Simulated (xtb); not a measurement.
**Ge2H6Te (SMILES [GeH3][Te][GeH3]) at GFN2-xTB**

Aim: the energy change on altering one bond length of Ge2H6Te at GFN2-xTB, from 2 runs. 

Program for the calculation: xtb 6.7.1.

3 further runs of the same task are left out: 3 set aside as unsound or not needed.

### 1 The structure to begin with

Ge2H6Te: 9 atoms, total charge 0, spin state singlet. SMILES: `[GeH3][Te][GeH3]`. The coordinates come from a PBE0-D4/def2-TZVP relaxation.

Bond lengths: Ge1–Te2 2.555 Å, Te2–Ge3 2.555 Å, Ge1–H4 1.537 Å, Ge1–H5 1.535 Å, Ge1–H6 1.537 Å, Ge3–H7 1.535 Å, Ge3–H8 1.537 Å, Ge3–H9 1.537 Å. Some angles: Ge1–Te2–Ge3 91.9°, Te2–Ge1–H4 110.0°, Te2–Ge1–H5 106.8°, Te2–Ge1–H6 110.1°, Te2–Ge3–H7 106.8°, Te2–Ge3–H8 110.1°, Te2–Ge3–H9 110.1°, H4–Ge1–H5 110.2°, H4–Ge1–H6 109.4°, H5–Ge1–H6 110.2°.

### 2 Energy and forces at GFN2-xTB

The input, in.coord:

```
$coord angs
    -0.8601000     1.2016000    -1.0785000  Ge
     1.5087000     0.2490000    -0.9742000  Te
     0.9254000    -1.2040000     1.0453000  Ge
    -1.8748000     0.0679000    -1.2948000  H
    -0.8938000     2.1768000    -2.2629000  H
    -1.1900000     1.9413000     0.2277000  H
     2.1960000    -1.9820000     1.4132000  H
    -0.2077000    -2.1774000     0.6844000  H
     0.4849000    -0.3197000     2.2225000  H
$end
```

Run with:

```bash
$ xtb in.coord --json --gfn 2 --grad -P 1 > in.out
```

What it wrote:

```text
* xtb version 6.7.1
   ID    Z sym.   atoms
    1   32 Ge     1, 3
    2   52 Te     2
    3    1 H      4-9

           -------------------------------------------------
          |                Calculation Setup                |
           -------------------------------------------------

          program call               : xtb in.coord --json --gfn 2 --grad -P 1
          coordinate file            : in.coord
          omp threads                :                     1

           -------------------------------------------------
          |                 G F N 2 - x T B                 |
           -------------------------------------------------

      * Hamiltonian:
        H0-scaling (s, p, d)           1.850000    2.230000    2.230000
        zeta-weighting                 0.500000
      * Dispersion:
        s8                             2.700000
        a1                             0.520000
        a2                             5.000000
        s9                             5.000000
      * Repulsion:
        kExp                           1.500000    1.000000
        rExp                           1.000000
      * Coulomb:
        alpha                          2.000000
        third order                    shell-resolved
        anisotropic                    true
        a3                             3.000000
        a5                             4.000000
        cn-shift                       1.200000
        cn-exp                         4.000000
        max-rad                        5.000000

          ...................................................
          :                      SETUP                      :
          :.................................................:
          :  # basis functions                  36          :
          :  # atomic orbitals                  33          :
          :  # shells                           15          :
          :  # electrons                        20          :
          :  max. iterations                   250          :
          :  Hamiltonian                  GFN2-xTB          :
          :  restarted?                      false          :
          :  GBSA solvation                  false          :
          :  PC potential                    false          :
          :  electronic temp.          300.0000000     K    :
          :  accuracy                    1.0000000          :
          :  -> integral cutoff          0.2500000E+02      :
          :  -> integral neglect         0.1000000E-07      :
          :  -> SCF convergence          0.1000000E-05 Eh   :
          :  -> wf. convergence          0.1000000E-03 e    :
          :  Broyden damping             0.4000000          :
          :  net charge                          0          :
          :  unpaired electrons                  0          :
          ...................................................

 iter      E             dE          RMSdq      gap      omega  full diag
   1     -9.8911915 -0.989119E+01  0.107E+01    3.79       0.0  T
   2     -9.2373815  0.653810E+00  0.192E+01    5.06       1.0  T
   3    -10.0612439 -0.823862E+00  0.539E+00    4.38       1.0  T
   4    -10.0608736  0.370327E-03  0.145E+00    4.44       1.0  T
   5    -10.0577481  0.312553E-02  0.150E+00    4.42       1.0  T
   6    -10.0619746 -0.422650E-02  0.433E-01    4.51       1.0  T
   7    -10.0624910 -0.516458E-03  0.157E-01    4.49       1.0  T
   8    -10.0625179 -0.269349E-04  0.741E-02    4.49       1.0  T
   9    -10.0625257 -0.775873E-05  0.299E-02    4.49       1.1  T
  10    -10.0625264 -0.715984E-06  0.196E-02    4.50       1.7  T
  11    -10.0625270 -0.594375E-06  0.424E-03    4.49       7.9  T
  12    -10.0625270 -0.303026E-07  0.627E-04    4.49      53.2  T
  13    -10.0625270  0.191591E-09  0.472E-04    4.49      70.7  T

   *** convergence criteria satisfied after 13 iterations ***

         #    Occupation            Energy/Eh            Energy/eV
      -------------------------------------------------------------
         1        2.0000           -0.8184091             -22.2700
       ...           ...                  ...                  ...
         4        2.0000           -0.4502825             -12.2528
         5        2.0000           -0.4496601             -12.2359
         6        2.0000           -0.4467279             -12.1561
         7        2.0000           -0.4440106             -12.0821
         8        2.0000           -0.4059093             -11.0454
         9        2.0000           -0.4005842             -10.9005
        10        2.0000           -0.3653362              -9.9413 (HOMO)
        11                         -0.2001701              -5.4469 (LUMO)
        12                         -0.1695287              -4.6131
        13                         -0.1420949              -3.8666
        14                         -0.1360254              -3.7014
        15                         -0.1247606              -3.3949
       ...                                ...                  ...
        33                          1.2606760              34.3047
      -------------------------------------------------------------
                  HL-Gap            0.1651661 Eh            4.4944 eV
             Fermi-level           -0.2827532 Eh           -7.6941 eV

 SCC (total)                   0 d,  0 h,  0 min,  0.004 sec
 SCC setup                      ...        0 min,  0.000 sec (  1.215%)
 Dispersion                     ...        0 min,  0.000 sec (  0.590%)
 classical contributions        ...        0 min,  0.000 sec (  0.205%)
 integral evaluation            ...        0 min,  0.001 sec ( 16.710%)
 iterations                     ...        0 min,  0.002 sec ( 51.218%)
 molecular gradient             ...        0 min,  0.001 sec ( 28.939%)
 printout                       ...        0 min,  0.000 sec (  0.966%)

         :::::::::::::::::::::::::::::::::::::::::::::::::::::
         ::                     SUMMARY                     ::
         :::::::::::::::::::::::::::::::::::::::::::::::::::::
         :: total energy             -10.027515491007 Eh    ::
         :: gradient norm              0.030227480168 Eh/a0 ::
         :: HOMO-LUMO gap              4.494397760028 eV    ::
         ::.................................................::
         :: SCC energy               -10.062522333253 Eh    ::
         :: -> isotropic ES           -0.004938402813 Eh    ::
         :: -> anisotropic ES          0.000949749201 Eh    ::
         :: -> anisotropic XC         -0.000046009873 Eh    ::
         :: -> dispersion             -0.006617917953 Eh    ::
         :: repulsion energy           0.035006842246 Eh    ::
         :: add. restraining           0.000000000000 Eh    ::
         :: total charge               0.000000000000 e     ::
         :::::::::::::::::::::::::::::::::::::::::::::::::::::

           -------------------------------------------------
          |                Property Printout                |
           -------------------------------------------------

    * Orbital Energies and Occupations

         #    Occupation            Energy/Eh            Energy/eV
      -------------------------------------------------------------
         1        2.0000           -0.8184091             -22.2700
         2        2.0000           -0.6225365             -16.9401
         3        2.0000           -0.6163729             -16.7724
         4        2.0000           -0.4502825             -12.2528
         5        2.0000           -0.4496601             -12.2359
         6        2.0000           -0.4467279             -12.1561
         7        2.0000           -0.4440106             -12.0821
         8        2.0000           -0.4059093             -11.0454
         9        2.0000           -0.4005842             -10.9005
        10        2.0000           -0.3653362              -9.9413 (HOMO)
        11                         -0.2001701              -5.4469 (LUMO)
        12                         -0.1695287              -4.6131
        13                         -0.1420949              -3.8666
        14                         -0.1360254              -3.7014
        15                         -0.1247606              -3.3949
        16                         -0.1215199              -3.3067
        17                         -0.0824187              -2.2427
        18                         -0.0749220              -2.0387
        19                          0.0140783               0.3831
        20                          0.0209725               0.5707
        21                          0.0298533               0.8123
       ...                                ...                  ...
        33                          1.2606760              34.3047
      -------------------------------------------------------------
                  HL-Gap            0.1651661 Eh            4.4944 eV
             Fermi-level           -0.2827532 Eh           -7.6941 eV

     #   Z          covCN         q      C6AA      α(0)
     1  32 Ge       3.723     0.108   169.632    23.382
     2  52 Te       1.872    -0.004   421.831    37.961
     3  32 Ge       3.723     0.108   169.633    23.382
     4   1 H        0.928    -0.034     3.716     3.014
     5   1 H        0.929    -0.039     3.821     3.057
     6   1 H        0.928    -0.034     3.715     3.014
     7   1 H        0.929    -0.039     3.821     3.057
     8   1 H        0.928    -0.034     3.716     3.014
     9   1 H        0.928    -0.034     3.714     3.014

 Mol. C6AA /au·bohr⁶  :       3377.839341
 Mol. C8AA /au·bohr⁸  :     246944.946162
 Mol. α(0) /au        :        102.895050

Wiberg/Mayer (AO) data.
largest (>0.10) Wiberg bond orders for each atom

 ---------------------------------------------------------------------------
     #   Z sym  total        # sym  WBO       # sym  WBO       # sym  WBO
 ---------------------------------------------------------------------------
     1  32 Ge   3.465 --     2 Te   0.875     5 H    0.853     4 H    0.840
                             6 H    0.840
     2  52 Te   2.043 --     1 Ge   0.875     3 Ge   0.875
     3  32 Ge   3.465 --     2 Te   0.875     7 H    0.853     8 H    0.840
                             9 H    0.840
     4   1 H    0.999 --     1 Ge   0.840
     5   1 H    0.996 --     1 Ge   0.853
     6   1 H    0.999 --     1 Ge   0.840
     7   1 H    0.996 --     3 Ge   0.853
     8   1 H    0.999 --     3 Ge   0.840
     9   1 H    0.999 --     3 Ge   0.840
 ---------------------------------------------------------------------------

Topologies differ in total number of bonds
Writing topology from bond orders to xtbtopo.mol

molecular dipole:
                 x           y           z       tot (Debye)
 q only:        0.084       0.015      -0.054
   full:       -0.267      -0.045       0.174       0.818
molecular quadrupole (traceless):
                xx          xy          yy          xz          yz          zz
 q only:        0.227       0.432      -0.212      -0.483       0.453      -0.015
  q+dip:       -1.523       0.953       1.280       1.093       2.338       0.242
   full:       -0.744      -0.834       0.674       1.259      -0.679       0.070

           -------------------------------------------------
          | TOTAL ENERGY              -10.027515491007 Eh   |
          | GRADIENT NORM               0.030227480168 Eh/α |
          | HOMO-LUMO GAP               4.494397760028 eV   |
           -------------------------------------------------

------------------------------------------------------------------------
------------------------------------------------------------------------
 total:
 * wall-time:     0 d,  0 h,  0 min,  0.010 sec
 *  cpu-time:     0 d,  0 h,  0 min,  0.010 sec
 * ratio c/w:     1.000 speedup
 SCF:
 * wall-time:     0 d,  0 h,  0 min,  0.004 sec
 *  cpu-time:     0 d,  0 h,  0 min,  0.004 sec
 * ratio c/w:     1.000 speedup
```

Standard error:

```text
normal termination of xtb
```

It took 0.025 s on 1 thread of Intel Xeon 6975P-C (Granite Rapids), shared host.

(Part 1 of 2 ends here.)
